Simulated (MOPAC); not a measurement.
**C4H6BCl (SMILES C=C=C(C)BCl): MNDO**

Aim: the adiabatic ionisation energy of C4H6BCl at MNDO, from 2 runs. 

The calculation is run with MOPAC 23.2.5.

9 further runs of the same task are left out: 9 set aside as unsound or not needed.

### Step 1. The structure to begin with

C4H6BCl has 12 atoms, charge 0, and is taken as a singlet. SMILES: `C=C=C(C)BCl`. All atoms were displaced at random from a relaxed shape. The run starts from this shape.

Bond lengths: C1–C2 1.273 Å, C2–C3 1.330 Å, C3–C4 1.528 Å, C3–B5 1.537 Å, B5–Cl6 1.763 Å, C1–H7 1.086 Å, C1–H8 1.098 Å, C4–H9 1.094 Å, C4–H10 1.066 Å, C4–H11 1.080 Å, B5–H12 1.180 Å. Some angles: C1–C2–C3 178.4°, C2–C3–C4 122.5°, C2–C3–B5 114.0°, C4–C3–B5 123.5°, C3–B5–Cl6 119.5°, C2–C1–H7 122.3°, C2–C1–H8 120.9°, C3–C4–H9 108.0°, C3–C4–H10 110.3°, C3–C4–H11 109.2°.

### Step 2. A geometry optimisation at MNDO

File c4h6bcl.mop:

```
MNDO CHARGE=0 PRECISE BONDS DISP GNORM=0.02 CYCLES=300 AUX(PRECISION=6) T=10M THREADS=1
C4H6BCl optimise

C 0.603774 1 -1.382309 1 -1.771382 1
C 0.274294 1 -0.612681 1 -0.812227 1
C -0.105829 1 0.187900 1 0.179776 1
C 0.348591 1 -0.022665 1 1.623324 1
B -1.013399 1 1.346720 1 -0.263998 1
Cl -1.584099 1 2.509756 1 0.932384 1
H 0.011849 1 -2.249122 1 -2.048683 1
H 1.518427 1 -1.200948 1 -2.351401 1
H 0.886997 1 0.875052 1 1.942404 1
H 1.001255 1 -0.863105 1 1.685935 1
H -0.519245 1 -0.145638 1 2.254375 1
H -1.373546 1 1.496975 1 -1.377190 1
```

Command:

```bash
mopac c4h6bcl.mop
```

c4h6bcl.out:

```text
MOPAC v23.2.5
MNDO CALCULATION RESULTS
[...]
 *  GNORM      - EXIT WHEN GRADIENT NORM DROPS BELOW 0.020
[...]
           Empirical Formula: C4 H6 B Cl  =    12 atoms
      MOLECULAR POINT GROUP   :   Cs
[...]
 CYCLE:     1 TIME:   0.008 TIME LEFT: 10.00M  GRAD.:   124.043 HEAT:  5.320411
[...]
 CYCLE:    56 TIME:   0.004 TIME LEFT: 10.00M  GRAD.:     0.013 HEAT:  1.483891
[...]
     SCF FIELD WAS ACHIEVED
[...]
                              SUM =          1.48389 KCAL/MOL = FINAL HEAT OF FORMATION
          TOTAL ENERGY            =      -1021.14909 EV
          ELECTRONIC ENERGY       =      -3322.94019 EV
          CORE-CORE REPULSION     =       2301.79110 EV
          COSMO AREA              =        145.40 SQUARE ANGSTROMS
          COSMO VOLUME            =        134.52 CUBIC ANGSTROMS
          GRADIENT NORM           =          0.01286          =       0.00371 PER ATOM
          IONIZATION POTENTIAL    =         10.385475 EV
          HOMO LUMO ENERGIES (EV) =        -10.385 -0.477
          NO. OF FILLED LEVELS    =         16
          MOLECULAR WEIGHT        =        100.3544         POINT GROUP:  Cs
[...]
              NET ATOMIC CHARGES AND DIPOLE CONTRIBUTIONS
  ATOM NO.   TYPE          CHARGE      No. of ELECS.   s-Pop       p-Pop
    1          C          -0.028649        4.0286     1.20628     2.82237
    2          C          -0.049890        4.0499     1.22817     2.82172
    3          C          -0.125916        4.1259     1.18938     2.93654
    4          C           0.086445        3.9136     1.20849     2.70506
    5          B           0.165921        2.8341     1.20665     1.62743
    6         Cl          -0.158610        7.1586     1.97352     5.18509
    7          H           0.067320        0.9327     0.93268
    8          H           0.067328        0.9327     0.93267
    9          H           0.003689        0.9963     0.99631
   10          H          -0.008240        1.0082     1.00824
   11          H           0.003712        0.9963     0.99629
   12          H          -0.023109        1.0231     1.02311
 DIPOLE           X         Y         Z       TOTAL
 POINT-CHG.     1.125    -1.929    -1.172     2.521
 HYBRID         0.092    -0.134    -0.013     0.163
 SUM            1.217    -2.063    -1.185     2.672
[...]
 * JOB ENDED NORMALLY *
[...]
```

It took 0.28 s on 1 thread of Arm Neoverse N1, shared host.

Step by step:

| step | energy from the first frame kept (eV) | largest force (eV/Å) |
| --- | --- | --- |
| 0 | 0.0000 | 3.2034 |
| 3 | -0.1053 | 1.8543 |
| 6 | -0.1523 | 0.4580 |
| 9 | -0.1597 | 0.2867 |
| 12 | -0.1632 | 0.1136 |
| 15 | -0.1652 | 0.0595 |
| 18 | -0.1660 | 0.0397 |
| 21 | -0.1662 | 0.0197 |
| 24 | -0.1663 | 0.0093 |
| 27 | -0.1663 | 0.0046 |
| 30 | -0.1663 | 0.0025 |
| 33 | -0.1663 | 0.0025 |
| 36 | -0.1664 | 0.0009 |
| 39 | -0.1664 | 0.0014 |
| 42 | -0.1664 | 0.0030 |
| 45 | -0.1664 | 0.0019 |
| 48 | -0.1664 | 0.0026 |
| 51 | -0.1664 | 0.0017 |
| 54 | -0.1664 | 0.0021 |
| 55 | -0.1664 | 0.0003 |

After the run. Bond lengths: C1–C2 1.307 Å, C2–C3 1.326 Å, C3–C4 1.510 Å, C3–B5 1.523 Å, B5–Cl6 1.777 Å, C1–H7 1.090 Å, C1–H8 1.090 Å, C4–H9 1.110 Å, C4–H10 1.110 Å, C4–H11 1.110 Å, B5–H12 1.164 Å. Some angles: C1–C2–C3 179.7°, C2–C3–C4 120.7°, C2–C3–B5 116.1°, C4–C3–B5 123.2°, C3–B5–Cl6 123.1°, C2–C1–H7 122.7°, C2–C1–H8 122.7°, C3–C4–H9 110.9°, C3–C4–H10 112.1°, C3–C4–H11 110.9°.

### Step 3. The doublet cation: a geometry optimisation at MNDO

File run.mop:

```
GNORM=0.05 CYCLES=300 DISP CHARGE=1 MNDO AUX(PRECISION=6) THREADS=1


C      0.628296 1    -1.412580 1    -1.775364 1
C      0.265684 1    -0.614022 1    -0.806952 1
C     -0.106017 1     0.199986 1     0.170984 1
C      0.359843 1    -0.033063 1     1.588166 1
B     -1.012783 1     1.356134 1    -0.228555 1
Cl    -1.623495 1     2.556947 1     0.929835 1
H      0.054837 1    -2.296104 1    -2.056383 1
H      1.528187 1    -1.248670 1    -2.368463 1
H      0.941018 1     0.835481 1     1.961245 1
H      1.012482 1    -0.926888 1     1.671017 1
H     -0.503374 1    -0.190830 1     2.267340 1
H     -1.368897 1     1.532814 1    -1.323018 1
```

Command:

```bash
mopac run.mop
```

run.out:

```text
MOPAC v23.2.5
MNDO CALCULATION RESULTS
[...]
 *  GNORM      - EXIT WHEN GRADIENT NORM DROPS BELOW 0.050
[...]
           Empirical Formula: C4 H6 B Cl  =    12 atoms
      MOLECULAR POINT GROUP   :   Cs
[...]
 CYCLE:     1 TIME:   0.023 TIME LEFT:  2.00D  GRAD.:   212.716 HEAT:  227.7920
[...]
 CYCLE:   128 TIME:   0.000 TIME LEFT:  2.00D  GRAD.:     0.086 HEAT:  209.3563
[...]
     SCF FIELD WAS ACHIEVED
[...]
                              SUM =        209.35632 KCAL/MOL = FINAL HEAT OF FORMATION
          TOTAL ENERGY            =      -1012.13489 EV
          ELECTRONIC ENERGY       =      -3306.36177 EV
          CORE-CORE REPULSION     =       2294.22688 EV
          COSMO AREA              =        146.73 SQUARE ANGSTROMS
          COSMO VOLUME            =        134.84 CUBIC ANGSTROMS
          GRADIENT NORM           =          0.08646          =       0.02496 PER ATOM
          IONIZATION POTENTIAL    =         15.713308 EV
          ALPHA SOMO LUMO (EV)    =        -15.713 -6.958
          BETA  SOMO LUMO (EV)    =        -16.378 -7.851
          NO. OF ALPHA ELECTRONS  =         16
          NO. OF BETA  ELECTRONS  =         15
          MOLECULAR WEIGHT        =        100.3544         POINT GROUP:  C1
[...]
              NET ATOMIC CHARGES AND DIPOLE CONTRIBUTIONS
  ATOM NO.   TYPE          CHARGE      No. of ELECS.   s-Pop       p-Pop
    1          C           0.213898        3.7861     1.23632     2.54978
    2          C          -0.054323        4.0543     1.24560     2.80872
    3          C           0.131716        3.8683     1.23673     2.63155
    4          C           0.029658        3.9703     1.21995     2.75039
    5          B           0.149663        2.8503     1.21578     1.63456
    6         Cl           0.012616        6.9874     1.97361     5.01378
    7          H           0.138134        0.8619     0.86187
    8          H           0.136559        0.8634     0.86344
    9          H           0.074014        0.9260     0.92599
   10          H           0.046307        0.9537     0.95369
   11          H           0.068588        0.9314     0.93141
   12          H           0.053169        0.9468     0.94683
 DIPOLE           X         Y         Z       TOTAL
 POINT-CHG.     4.033    -4.714    -2.578     6.718
 HYBRID         0.079    -0.396    -0.102     0.416
 SUM            4.112    -5.109    -2.680     7.085
[...]
                    (S**2)  =    0.772728
[...]
 * JOB ENDED NORMALLY *
[...]
```

Wall time 0.72 s (1 thread of Arm Neoverse N1, shared host).

Step by step:

| step | energy from the first frame kept (eV) | largest force (eV/Å) |
| --- | --- | --- |
| 0 | 0.0000 | 6.5381 |
| 6 | -0.3052 | 0.7056 |
| 12 | -0.3180 | 0.0806 |
| 18 | -0.3200 | 0.0490 |
| 24 | -0.3282 | 0.5782 |
| 30 | -0.4692 | 1.2056 |
| 36 | -0.5588 | 0.1170 |
| 42 | -0.5660 | 0.0358 |
| 48 | -0.5664 | 0.0036 |
| 54 | -0.5665 | 0.0148 |
| 60 | -0.5667 | 0.0398 |
| 66 | -0.5751 | 0.1653 |
| 72 | -0.6244 | 0.8502 |
| 78 | -0.7270 | 0.5146 |
| 84 | -0.7965 | 0.2421 |
| 90 | -0.7993 | 0.0226 |
| 96 | -0.7994 | 0.0037 |
| 102 | -0.7994 | 0.0057 |
| 108 | -0.7994 | 0.0070 |
| 114 | -0.7994 | 0.0020 |
| 120 | -0.7994 | 0.0020 |
| 126 | -0.7994 | 0.0021 |
| 127 | -0.7994 | 0.0020 |

After the run. Bond lengths: C1–C2 1.327 Å, C2–C3 1.345 Å, C3–C4 1.516 Å, C3–B5 1.557 Å, B5–Cl6 1.736 Å, C1–H7 1.096 Å, C1–H8 1.096 Å, C4–H9 1.112 Å, C4–H10 1.108 Å, C4–H11 1.110 Å, B5–H12 1.165 Å. Some angles: C1–C2–C3 179.8°, C2–C3–C4 121.8°, C2–C3–B5 120.6°, C4–C3–B5 117.5°, C3–B5–Cl6 119.9°, C2–C1–H7 122.2°, C2–C1–H8 122.5°, C3–C4–H9 109.0°, C3–C4–H10 112.0°, C3–C4–H11 110.6°.

### Step 4. Outcome

Level: MNDO.

```
                                                               quantity           value
                                   run 1, MNDO: total energy at the end    -37.52654 Eh
                                             run 1, MNDO: dipole moment          2.67 D
                                               run 1, MNDO: HOMO energy       -10.38 eV
                                               run 1, MNDO: LUMO energy        -0.48 eV
                                             run 1, MNDO: HOMO–LUMO gap         9.91 eV
                                         run 1, MNDO: heat of formation    1.5 kcal/mol
                                doublet cation: total energy at the end    -37.19527 Eh
                             doublet cation: HOMO energy (over α and β)       -15.71 eV
                             doublet cation: LUMO energy (over α and β)        -7.85 eV
                                      doublet cation: heat of formation  209.4 kcal/mol
                                                   doublet cation: ⟨S²⟩           0.773
adiabatic ionisation energy (to the doublet cation, no zero-point term)        9.014 eV
```

In words: The adiabatic ionisation energy (to the doublet cation, no zero-point term) is 9.01 eV (208 kcal/mol). The optimisation (run 1, MNDO) took 55 steps and changed the energy by -0.166 eV. The optimisation (doublet cation) took 127 steps and changed the energy by -0.799 eV.
